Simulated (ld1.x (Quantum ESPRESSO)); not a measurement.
# Cr: variants of one PAW potential

One potential is built and tested. Then one design choice at a time is changed, to learn what it costs or gains.

Method: ld1.x (Quantum ESPRESSO) 7.5, LDA (PZ), scalar-relativistic.

1 further run of the same task is left out (it didn't finish).

### 1 The design

The settings as typed:

```
element                 : chromium (Cr, Z = 24)
type                    : PAW
frozen core             : [Ne] 3s2
valence charge          : 12
reference configuration : 3p6 3d5 4s0 4p0 (charge +1)
partial waves           : 4s (bound, empty): rcut 2.00, rcutus 2.40 bohr; 4s channel at 3.85 Ry: rcut 2.00, rcutus 2.40 bohr; 3p (bound): rcut 1.60, rcutus 1.75 bohr; 4p (bound, empty): rcut 1.60, rcutus 1.75 bohr; 3d (bound): rcut 1.15, rcutus 1.40 bohr; 3d channel at -0.35 Ry: rcut 1.15, rcutus 1.40 bohr
local potential         : all-electron potential smoothed inside 1.70 bohr (lloc = -1)
core correction         : Bessel-smoothed model core inside 1.40 bohr
augmentation charge     : BESSEL, radius 1.00 bohr
```

An earlier all-electron run gives the scale for the radii.

All-electron outer shells of the reference configuration (LDA (PZ), scalar-relativistic, ld1.x):

| shell | level (eV) | outermost node (bohr) | outermost maximum (bohr) |
| --- | --- | --- | --- |
| 2p | -567.19 | – | 0.20 |
| 3s | -80.63 | 0.36 | 0.78 |
| 3p | -52.46 | 0.33 | 0.80 |
| 4s | -10.19 | 1.12 | 2.55 |
| 3d | -10.16 | – | 0.84 |
| 4p | -6.10 | 1.24 | 3.19 |

### 2 The first potential

The input, Cr.in:

```
 &input
   title='Cr', zed=24., rel=1, dft='PZ', iswitch=3,
   config='[Ar] 3d5 4s0 4p0',
   nld=3, rlderiv=2.60, eminld=-6.0, emaxld=5.0, deld=0.02
 /
 &inputp
   pseudotype=3, lpaw=.true., tm=.true., lloc=-1, rcloc=1.70,
   nlcc=.true., new_core_ps=.true., rcore=1.40,
   which_augfun='BESSEL', rmatch_augfun=1.00,
   file_pseudopw='Cr.UPF', file_wfcaegen='ae.wfc', file_wfcncgen='nc.wfc', file_beta='beta', file_chi='chi', file_wfcusgen='us.wfc'
 /
6
4S  1  0   0.00   0.00  2.00  2.40  0.0
4S  1  0   0.00   3.85  2.00  2.40  0.0
3P  2  1   6.00   0.00  1.60  1.75  0.0
4P  3  1   0.00   0.00  1.60  1.75  0.0
3D  3  2   5.00   0.00  1.15  1.40  0.0
3D  3  2   0.00  -0.35  1.15  1.40  0.0
 &test
   configts(1)='3p6 3d5 4s0 4p0'
 /
```

Run with:

```sh
$ ld1.x < Cr.in > Cr.out
```

The output, Cr.out (without the banner and most projector matrices):

```text
     Program LD1 v.7.5
     --------------------------- All-electron run ----------------------------

     Cr
     scalar relativistic calculation

     atomic number is 24.00
     dft =PZ   lsd =0 sic =0 latt =0  beta=0.20 tr2=1.0E-14
     Exchange-correlation= PZ
                           (   1   1   0   0   0   0   0)
     mesh =1183 r(mesh) =  99.18097 a.u. xmin = -7.00 dx = 0.01250
     1 Ry =  13.60569312 eV, c = 137.03599908

     n l     nl                  e(Ry)          e(Ha)          e(eV)
     1 0     1S 1( 2.00)      -431.7200      -215.8600     -5873.8504
     2 0     2S 1( 2.00)       -49.4155       -24.7078      -672.3327
     2 1     2P 1( 6.00)       -41.6876       -20.8438      -567.1885
     3 0     3S 1( 2.00)        -5.9265        -2.9633       -80.6348
     3 1     3P 1( 6.00)        -3.8556        -1.9278       -52.4585
     3 2     3D 1( 5.00)        -0.7469        -0.3735       -10.1625
     4 0     4S 1( 0.00)        -0.7488        -0.3744       -10.1879
     4 1     4P 1( 0.00)        -0.4485        -0.2243        -6.1023

     final scf error:  8.2E-15 reached in  32 iterations

     Etot =   -2096.430209 Ry,   -1048.215105 Ha,  -28523.386080 eV

     Ekin =    2116.600553 Ry,    1058.300276 Ha,   28797.817584 eV
     Encl =   -4995.587898 Ry,   -2497.793949 Ha,  -67968.435913 eV
     Eh   =     875.328263 Ry,     437.664132 Ha,   11909.447732 eV
     Exc  =     -92.771127 Ry,     -46.385563 Ha,   -1262.215483 eV

     normalization and overlap integrals

     s(1S/1S) =  1.000000  <r> =   0.0637  <r2> =    0.0055  r(max) =   0.0417
     s(2S/2S) =  1.000000  <r> =   0.2939  <r2> =    0.1020  r(max) =   0.2428
     s(2P/2P) =  1.000000  <r> =   0.2602  <r2> =    0.0834  r(max) =   0.1988
     s(3S/3S) =  1.000000  <r> =   0.9050  <r2> =    0.9475  r(max) =   0.7764
     s(3P/3P) =  1.000000  <r> =   0.9691  <r2> =    1.1119  r(max) =   0.7961
     s(3D/3D) =  1.000000  <r> =   1.4127  <r2> =    2.7125  r(max) =   0.8369
     s(4S/4S) =  1.000000  <r> =   3.0226  <r2> =   10.4443  r(max) =   2.5458
     s(4P/4P) =  1.000000  <r> =   3.8322  <r2> =   16.9118  r(max) =   3.1882

     ------------------------ End of All-electron run ------------------------

     --------------------- Generating PAW atomic setup --------------------

      Generating local potential from pseudized AE potential:
      Matching radius rcloc =   1.7000

      Local pseudo, rcloc= 1.685 Estimated cut-off energy=     8.40 Ry

      Computing core charge for nlcc:

       r > 1.41 : true rho core
      Core charge pseudized with two Bessel functions
      Integrated core pseudo-charge :   2.21
      Wfc-us  4S rcutus= 2.392  Estimated cut-off energy=     7.58 Ry
      Wfc-us  4S rcutus= 2.392  Estimated cut-off energy=    16.90 Ry
      Wfc-us  3P rcutus= 1.772  Estimated cut-off energy=    27.20 Ry
      Wfc-us  4P rcutus= 1.772  Estimated cut-off energy=    51.75 Ry
      Wfc-us  3D rcutus= 1.415  Estimated cut-off energy=    56.90 Ry
      Wfc-us  3D rcutus= 1.415  Estimated cut-off energy=    58.79 Ry

     Required augmentation: BESSEL   radius:    1.000000
     Suggested rho cutoff for augmentation:  97.43 Ry

     Estimated PAW energy = -193.125706 Ryd

     The PAW screened D coefficients
     0.57162     0.63716     0.00000     0.00000     0.00000     0.00000
     0.63716     0.95649     0.00000     0.00000     0.00000     0.00000
     0.00000     0.00000    -3.02328    -0.25482     0.00000     0.00000
     0.00000     0.00000    -0.25482    -0.70804     0.00000     0.00000
     0.00000     0.00000     0.00000     0.00000    -1.81096    -1.17062
     0.00000     0.00000     0.00000     0.00000    -1.17062    -0.75477

     The PAW descreened D coefficients (US)
    -0.25440    -0.15653     0.00000     0.00000     0.00000     0.00000
    -0.15653     0.50514     0.00000     0.00000     0.00000     0.00000
     0.00000     0.00000     2.99338    -1.56447     0.00000     0.00000
     0.00000     0.00000    -1.56447    -2.51198     0.00000     0.00000
     0.00000     0.00000     0.00000     0.00000     0.93492     0.69802
     0.00000     0.00000     0.00000     0.00000     0.69802     0.51628

     ------------------- End of pseudopotential generation -------------------

     [... the all-electron block is printed once more ...]


     Computing logarithmic derivative in   2.59404
     Computing logarithmic derivative in   2.59404
     Computing the partial wave expansion
     R is outside the sphere for l=    0 j= 0.00
     R is outside the sphere for l=    0 j= 0.00
     R is outside the sphere for l=    1 j= 0.00
     R is outside the sphere for l=    1 j= 0.00
     R is outside the sphere for l=    2 j= 0.00
     R is outside the sphere for l=    2 j= 0.00

     ---------------------- Testing the pseudopotential ----------------------

     Cr
     scalar relativistic calculation

     atomic number is 24.00   valence charge is 12.00
     dft = SLA  PZ   NOGX NOGC   lsd =0 sic =0 latt =0  beta=0.20 tr2=1.0E-14
     mesh =1183 r(mesh) =  99.18097 xmin = -7.00 dx = 0.01250

     n l     nl             e AE (Ry)        e PS (Ry)    De AE-PS (Ry)
     2 1     3P   1( 6.00)       -3.85563       -3.85563        0.00000
     3 2     3D   1( 5.00)       -0.74693       -0.74693        0.00000
     1 0     4S   1( 0.00)       -0.74880       -0.74880        0.00000
     3 1     4P   1( 0.00)       -0.44851       -0.44851       -0.00000

     eps = 2.1E-15  iter =  4

     Etot =   -2096.430209 Ry,   -1048.215105 Ha,  -28523.386080 eV
     Etotps =  -193.125708 Ry,     -96.562854 Ha,   -2627.609111 eV

     Ekin =     157.608797 Ry,      78.804399 Ha,    2144.376927 eV
     Encl =    -355.088794 Ry,    -177.544397 Ha,   -4831.229161 eV
     Ehrt =      97.125415 Ry,      48.562707 Ha,    1321.458589 eV
     Ecxc =     -92.771126 Ry,     -46.385563 Ha,   -1262.215465 eV
     (Ecc =      -2.329350 Ry,      -1.164675 Ha,     -31.692428 eV)

     ---------------------- End of pseudopotential test ----------------------
```

It took 2.4 s on 1 thread, shared host. (Generation and the later configuration tests together.)

Partial waves on a coarse radial grid (AE all-electron, PS pseudo):

```csv
r (bohr),3d AE,3d PS
0.120,0.0698,0.0054
0.240,0.2701,0.0404
0.360,0.4832,0.1228
0.480,0.6471,0.2515
0.600,0.7502,0.4068
0.720,0.8015,0.5585
0.840,0.8151,0.6773
0.960,0.8043,0.7458
1.080,0.7785,0.7631
1.200,0.7446,0.7435
1.320,0.7064,0.7066
1.440,0.6666,0.6666
1.560,0.6268,0.6268
1.680,0.5878,0.5878
1.800,0.5502,0.5502
1.920,0.5143,0.5143
2.040,0.4801,0.4801
2.160,0.4477,0.4477
2.280,0.4172,0.4172
2.400,0.3885,0.3885
2.520,0.3614,0.3614
2.640,0.3361,0.3361
2.760,0.3122,0.3122
2.880,0.2899,0.2899
3.000,0.2690,0.2690
3.120,0.2494,0.2494
```

[end of part 1 of 3]
